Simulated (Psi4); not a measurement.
# One shape, several levels: quartet GaHClO

Aim: a comparison of 5 runs (U-wB97X/def2-SVPD, UBHLYP/def2-SVPD, UCAM-B3LYP/def2-SVPD, UM06-2X/def2-SVPD, UPBE0/def2-SVPD) of quartet GaHClO. 

The calculation is run with Psi4 1.11.

1 further run of the same task is left out (set aside as unsound or not needed).

## Step 1: The structure to begin with

GaHClO: 4 atoms, total charge 0, spin state quartet. SMILES of the parent species: `[O][GaH][Cl]`. Geometry: relaxed at PBE0-D4/def2-TZVP. That shape belongs to the parent species and isn't relaxed for this state.

Bond lengths: O1–Ga2 1.796 Å, Ga2–Cl3 2.128 Å, Ga2–H4 1.543 Å. Angles: O1–Ga2–Cl3 112.7°, O1–Ga2–H4 122.7°, Cl3–Ga2–H4 124.6°.

## Step 2: Energy and forces at U-wB97X/def2-SVPD (run 1)

clgaho.in reads:

```
memory 2200 MB

molecule geom {
  0 4
  O     -1.739800    -0.117700    -0.212200
  Ga     0.030900     0.144300    -0.061200
  Cl     1.050700    -1.557300     0.708800
  H      0.713700     1.470500    -0.455700
  symmetry c1
}

set basis def2-SVPD
set reference uks
set puream true
set e_convergence 1e-09
set d_convergence 1e-08
set scf_type pk
set dft_radial_points 99
set dft_spherical_points 590
set maxiter 100

e, wfn = gradient("wb97x", return_wfn=True)
oeprop(wfn, "DIPOLE", "MAYER_INDICES", "QUADRUPOLE")
```

Run with:

```
psi4 clgaho.in clgaho.out -n 1
```

clgaho.out:

```text
[...]
  Running in c1 symmetry.
[...]
  Nuclear repulsion =  240.936454910321658
[...]
  Multiplicity = 4
[...]
  Nalpha       = 30
  Nbeta        = 27
[...]
    Number of basis functions: 96
[...]
   @UKS iter   1: -2457.87859029246692   -1.35195e+00   2.79929e-02 ADIIS/DIIS
[...]
   @UKS iter  28: -2460.22302498568479   -4.22915e-11   9.90606e-09 DIIS
[...]
   @S^2 Observed:                3.763961606E+00
[...]
    Orbital Energies [Eh]
    ---------------------
    Alpha Occupied:
       1A   -372.389890     2A   -101.483684     3A    -45.976960
       4A    -40.743514     5A    -40.743057     6A    -40.742330
       7A    -19.440278     8A     -9.553600     9A     -7.320892
      10A     -7.313214    11A     -7.312594    12A     -5.642429
      13A     -3.932740    14A     -3.929240    15A     -3.928356
      16A     -1.252199    17A     -1.005333    18A     -0.993594
      19A     -0.989200    20A     -0.985656    21A     -0.984472
      22A     -0.931042    23A     -0.674254    24A     -0.673778
      25A     -0.649928    26A     -0.552721    27A     -0.479138
      28A     -0.445453    29A     -0.434575    30A     -0.202124
    Alpha Virtual:
[...]
  @UKS Final Energy: -2460.22302498568479
   => Energetics <=
    Nuclear Repulsion Energy =            240.9364549103216575
    One-Electron Energy =               -3901.4513153059706383
    Two-Electron Energy =                1287.4007546698558144
    DFT Exchange-Correlation Energy =     -87.1089192598916924
    Empirical Dispersion Energy =           0.0000000000000000
    VV10 Nonlocal Energy =                  0.0000000000000000
    Total Energy =                      -2460.2230249856847877
[...]
  -Total Gradient:
     Atom            X                  Y                   Z
    ------   -----------------  -----------------  -----------------
       1        0.063063561513     0.006065737632     0.006728176452
       2       -0.066328440992    -0.012906055983    -0.004971401816
       3       -0.002956749540     0.010336829759    -0.004103083399
       4        0.006655661319    -0.003700457744     0.002482965769
[...]
 Multipole Moments:
 ------------------------------------------------------------------------------------
     Multipole            Electronic (a.u.)      Nuclear  (a.u.)        Total (a.u.)
 ------------------------------------------------------------------------------------
 L = 1.  Multiply by 2.5417464519 to convert [e a0] to [Debye]
 Dipole X            :         -0.9294030            0.1307370           -0.7986660
 Dipole Y            :          0.9585299           -0.5616012            0.3969287
 Dipole Z            :         -0.4882493            0.2243643           -0.2638850
 Magnitude           :                                                    0.9300834
 L = 2.  Multiply by 1.3450342976 to convert [e a0^2] to [Debye ang]
 Quadrupole XX       :       -178.3812081          153.4437811          -24.9374270
 Quadrupole XY       :         82.4194634          -81.6901539            0.7293095
[...]
```

Wall time 44 s (1 thread of Intel Xeon at 2.60GHz (Ice Lake), shared host); peak memory 0.98 GiB.

## Step 3: Energy and gradient at UBHLYP/def2-SVPD (run 2)

calc.dat reads:

```
memory 2200 mb

molecule {
  0 4
  O
  Ga 1 r2
  Cl 2 r3 1 a3
  H 2 r4 1 a4 3 d4

  r2 = 1.796336
  r3 = 2.127988
  a3 = 112.71711
  r4 = 1.542936
  a4 = 122.68972
  d4 = 179.95921
  units angstrom
  symmetry c1
  no_reorient
  no_com
}

set basis def2-SVPD
set reference uks
set puream true
set e_convergence 1e-09
set d_convergence 1e-08
set scf_type pk
set dft_radial_points 99
set dft_spherical_points 590
set maxiter 100

e_tot, wfn = gradient('bhhlyp', return_wfn=True)
oeprop(wfn, 'WIBERG_LOWDIN_INDICES', 'DIPOLE', 'MAYER_INDICES', title='BHHLYP')
```

Run with:

```
psi4 -i calc.dat -o calc.out -n 1
```

calc.out:

```text
[...]
  Running in c1 symmetry.
[...]
  Nuclear repulsion =  240.936490347664176
[...]
  Multiplicity = 4
[...]
  Nalpha       = 30
  Nbeta        = 27
[...]
    Number of basis functions: 96
[...]
   @UKS iter   1: -2457.71602425020365   -1.35639e+00   2.75290e-02 ADIIS/DIIS
[...]
   @UKS iter  27: -2460.15099084101894   -3.68345e-11   9.54294e-09 DIIS
[...]
   @S^2 Observed:                3.763558941E+00
[...]
    Orbital Energies [Eh]
    ---------------------
    Alpha Occupied:
       1A   -374.963602     2A   -102.773789     3A    -46.805967
       4A    -41.410542     5A    -41.409075     6A    -41.408014
       7A    -19.961623     8A     -9.885218     9A     -7.542187
      10A     -7.537271    11A     -7.536162    12A     -5.885989
      13A     -4.101382    14A     -4.098609    15A     -4.097078
      16A     -1.308524    17A     -1.031943    18A     -1.024604
      19A     -1.022942    20A     -1.019429    21A     -1.017271
      22A     -0.916967    23A     -0.691698    24A     -0.679967
      25A     -0.656888    26A     -0.502034    27A     -0.427341
      28A     -0.398429    29A     -0.386589    30A     -0.156835
    Alpha Virtual:
[...]
  @UKS Final Energy: -2460.15099084101894
   => Energetics <=
    Nuclear Repulsion Energy =            240.9364903476641757
    One-Electron Energy =               -3902.0998985359537983
    Two-Electron Energy =                1258.3817132303431663
    DFT Exchange-Correlation Energy =     -57.3692958830730930
    Empirical Dispersion Energy =           0.0000000000000000
    VV10 Nonlocal Energy =                  0.0000000000000000
    Total Energy =                      -2460.1509908410193930
[...]
  -Total Gradient:
     Atom            X                  Y                   Z
    ------   -----------------  -----------------  -----------------
       1       -0.000119648663    -0.000532018484     0.075810574838
       2        0.000369020459    -0.012209615954    -0.085025753491
       3       -0.000098482700     0.015404849607     0.000152442136
       4       -0.000150811478    -0.002653572482     0.009032728265
[...]
 Multipole Moments:
 ------------------------------------------------------------------------------------
     Multipole            Electronic (a.u.)      Nuclear  (a.u.)        Total (a.u.)
 ------------------------------------------------------------------------------------
 L = 1.  Multiply by 2.5417464519 to convert [e a0] to [Debye]
 Dipole X            :          0.0037704            0.0009169            0.0046873
 Dipole Y            :          1.1250714           -0.6152189            0.5098525
 Dipole Z            :         -1.0774926            0.0658202           -1.0116724
 Magnitude           :                                                    1.1328957
[...]
```

Wall time 33 s (1 thread of Intel Xeon at 2.60GHz (Ice Lake), shared host); peak memory 0.9 GiB.

Run 3 isn't shown in full; the table further down has it.

## Step 4: Energy and forces at UM06-2X/def2-SVPD (run 4)

input.inp reads:

```
memory 2.2 GB

molecule {
  0 4
  O     -1.739800    -0.117700    -0.212200
  Ga     0.030900     0.144300    -0.061200
  Cl     1.050700    -1.557300     0.708800
  H      0.713700     1.470500    -0.455700
  symmetry c1
  no_reorient
  no_com
}

set {
  reference uks
  puream true
  e_convergence 1e-09
  d_convergence 1e-08
  scf_type pk
  dft_radial_points 99
  dft_spherical_points 590
  maxiter 100
}

e, wfn = gradient('m06-2x/def2-SVPD', return_wfn=True)
oeprop(wfn, 'MAYER_INDICES', 'QUADRUPOLE', 'MULLIKEN_CHARGES', title='M06-2X')
```

Run with:

```
psi4 input.inp input.out -n 1
```

input.out, cut to the lines that bear on the results:

```text
[...]
  Running in c1 symmetry.
[...]
  Nuclear repulsion =  240.936454910321658
[...]
  Multiplicity = 4
[...]
  Nalpha       = 30
  Nbeta        = 27
[...]
    Number of basis functions: 96
[...]
   @UKS iter   1: -2457.75853739736249   -1.38473e+00   2.74876e-02 DIIS/ADIIS
[...]
   @UKS iter  25: -2460.16172377286512   -5.00222e-12   6.23251e-09 DIIS
[...]
   @S^2 Observed:                3.766885974E+00
[...]
  @UKS Final Energy: -2460.16172377286512
   => Energetics <=
    Nuclear Repulsion Energy =            240.9364549103216575
    One-Electron Energy =               -3902.1424342175023412
    Two-Electron Energy =                1254.0522959506506595
    DFT Exchange-Correlation Energy =     -53.0080404163349641
    Empirical Dispersion Energy =           0.0000000000000000
    VV10 Nonlocal Energy =                  0.0000000000000000
    Total Energy =                      -2460.1617237728651162
[...]
  -Total Gradient:
     Atom            X                  Y                   Z
    ------   -----------------  -----------------  -----------------
       1        0.066274105208     0.005110953410     0.007454607870
       2       -0.060244886427    -0.009046362847    -0.005313923193
       3       -0.007843662819     0.015891699019    -0.006898857911
       4        0.002046337267    -0.012043906906     0.004823490303
[...]
 Multipole Moments:
 ------------------------------------------------------------------------------------
     Multipole            Electronic (a.u.)      Nuclear  (a.u.)        Total (a.u.)
 ------------------------------------------------------------------------------------
 L = 1.  Multiply by 2.5417464519 to convert [e a0] to [Debye]
 Dipole X            :        -11.3197432           10.6110012           -0.7087420
 Dipole Y            :         41.0297806          -40.5760104            0.4537702
 Dipole Z            :        -15.3852480           15.1161083           -0.2691397
 Magnitude           :                                                    0.8835490
 L = 2.  Multiply by 1.3450342976 to convert [e a0^2] to [Debye ang]
 Quadrupole XX       :       -181.2738128          155.4188031          -25.8550098
 Quadrupole XY       :         90.6257139          -89.2424113            1.3833027
[...]
  Mulliken Charges: (a.u.)
   Center  Symbol    Alpha    Beta     Spin     Total
[...]
```

Wall time 66 s (1 thread of Intel Xeon at 2.60GHz (Ice Lake), shared host); peak memory 1 GiB.

## Step 5: A single-point energy at UPBE0/def2-SVPD (run 5)

run_ase.py reads:

```python
import numpy as np
from ase.calculators.psi4 import Psi4
from ase import Atoms

a = Atoms(['O', 'Ga', 'Cl', 'H'], positions=[
    [-1.739800, -0.117700, -0.212200],
    [0.030900, 0.144300, -0.061200],
    [1.050700, -1.557300, 0.708800],
    [0.713700, 1.470500, -0.455700],
])
calc = Psi4(atoms=a, method='pbe0', basis='def2-SVPD', memory='2200MB', num_threads=1, charge=0, multiplicity=4, label='clgaho', reference='uks')
calc.psi4.set_options({'puream': True, 'e_convergence': 1e-09, 'd_convergence': 1e-08, 'scf_type': 'pk', 'dft_radial_points': 99, 'dft_spherical_points': 590, 'maxiter': 100})
a.calc = calc

print(f'energy: {a.get_potential_energy():.6f} eV')
```

Run with:

```
python run_ase.py
```

clgaho.dat:

```text
[...]
  Running in c1 symmetry.
[...]
  Nuclear repulsion =  240.936454910321658
[...]
  Multiplicity = 4
[...]
  Nalpha       = 30
  Nbeta        = 27
[...]
    Number of basis functions: 96
[...]
   @UKS iter   1: -2457.05407644853312   -7.28860e-01   2.87183e-02 ADIIS/DIIS
[...]
   @UKS iter  30: -2459.73442046286800   -4.06999e-10   6.99517e-09 DIIS
[...]
   @S^2 Observed:                3.762135089E+00
[...]
    Orbital Energies [Eh]
    ---------------------
    Alpha Occupied:
       1A   -372.917105     2A   -101.704728     3A    -46.083257
       4A    -40.809273     5A    -40.808466     6A    -40.808245
       7A    -19.409205     8A     -9.552956     9A     -7.293529
      10A     -7.285813    11A     -7.285676    12A     -5.608787
      13A     -3.878834    14A     -3.877372    15A     -3.876164
      16A     -1.119989    17A     -0.918818    18A     -0.908689
      19A     -0.903645    20A     -0.900810    21A     -0.898118
      22A     -0.840281    23A     -0.550881    24A     -0.548567
      25A     -0.511626    26A     -0.460794    27A     -0.403488
      28A     -0.363250    29A     -0.356325    30A     -0.139711
    Alpha Virtual:
[...]
  @UKS Final Energy: -2459.73442046286800
   => Energetics <=
    Nuclear Repulsion Energy =            240.9364549103216575
    One-Electron Energy =               -3901.6593493138161648
    Two-Electron Energy =                1285.2803329480973389
    DFT Exchange-Correlation Energy =     -84.2918590074706486
    Empirical Dispersion Energy =           0.0000000000000000
    VV10 Nonlocal Energy =                  0.0000000000000000
    Total Energy =                      -2459.7344204628680018
[...]
 Multipole Moments:
 ------------------------------------------------------------------------------------
     Multipole            Electronic (a.u.)      Nuclear  (a.u.)        Total (a.u.)
 ------------------------------------------------------------------------------------
 L = 1.  Multiply by 2.5417464519 to convert [e a0] to [Debye]
 Dipole X            :         -0.5483498            0.1307370           -0.4176128
 Dipole Y            :          0.9289023           -0.5616012            0.3673010
 Dipole Z            :         -0.4212186            0.2243643           -0.1968543
 Magnitude           :                                                    0.5899679
[...]
```

On the terminal:

```text
energy: -66932.782833 eV
```

Run time: 31 s. Hardware: 1 thread of Intel Xeon at 2.60GHz (Ice Lake), shared host; peak memory 0.94 GiB.

## Step 6: Overview of the runs

| run | level | task | energy (Eh) | dipole moment (D) | HOMO energy (eV) | ⟨S²⟩ | wall time |
| --- | --- | --- | --- | --- | --- | --- | --- |
| 1 | U-wB97X/def2-SVPD | gradient | -2460.223025 | 2.36 | -5.50 | 3.764 | 44 s |
| 2 | UBHLYP/def2-SVPD | gradient | -2460.150991 | 2.88 | -4.27 | 3.764 | 33 s |
| 3 | UCAM-B3LYP/def2-SVPD | energy | -2460.315529 | 1.77 | -4.79 | 3.765 | 34 s |
| 4 | UM06-2X/def2-SVPD | gradient | -2460.161724 | 2.25 | -4.53 | 3.767 | 66 s |
| 5 | UPBE0/def2-SVPD | energy | -2459.734420 | 1.50 | -3.80 | 3.762 | 31 s |

## Step 7: Outcome

| quantity | value |
| --- | --- |
| run 5: total energy | -2459.73442 Eh |
| run 5: dipole moment | 1.50 D |
| run 5: HOMO energy (highest over α and β) | -3.80 eV |
| run 5: ⟨S²⟩ | 3.762 |

What this shows: The dipole moment (its size) runs from 1.50 D (UPBE0/def2-SVPD) to 2.88 D (UBHLYP/def2-SVPD). Totals of different functionals can't be ranked against each other. All runs together took 3.5 min, the longest 66 s.
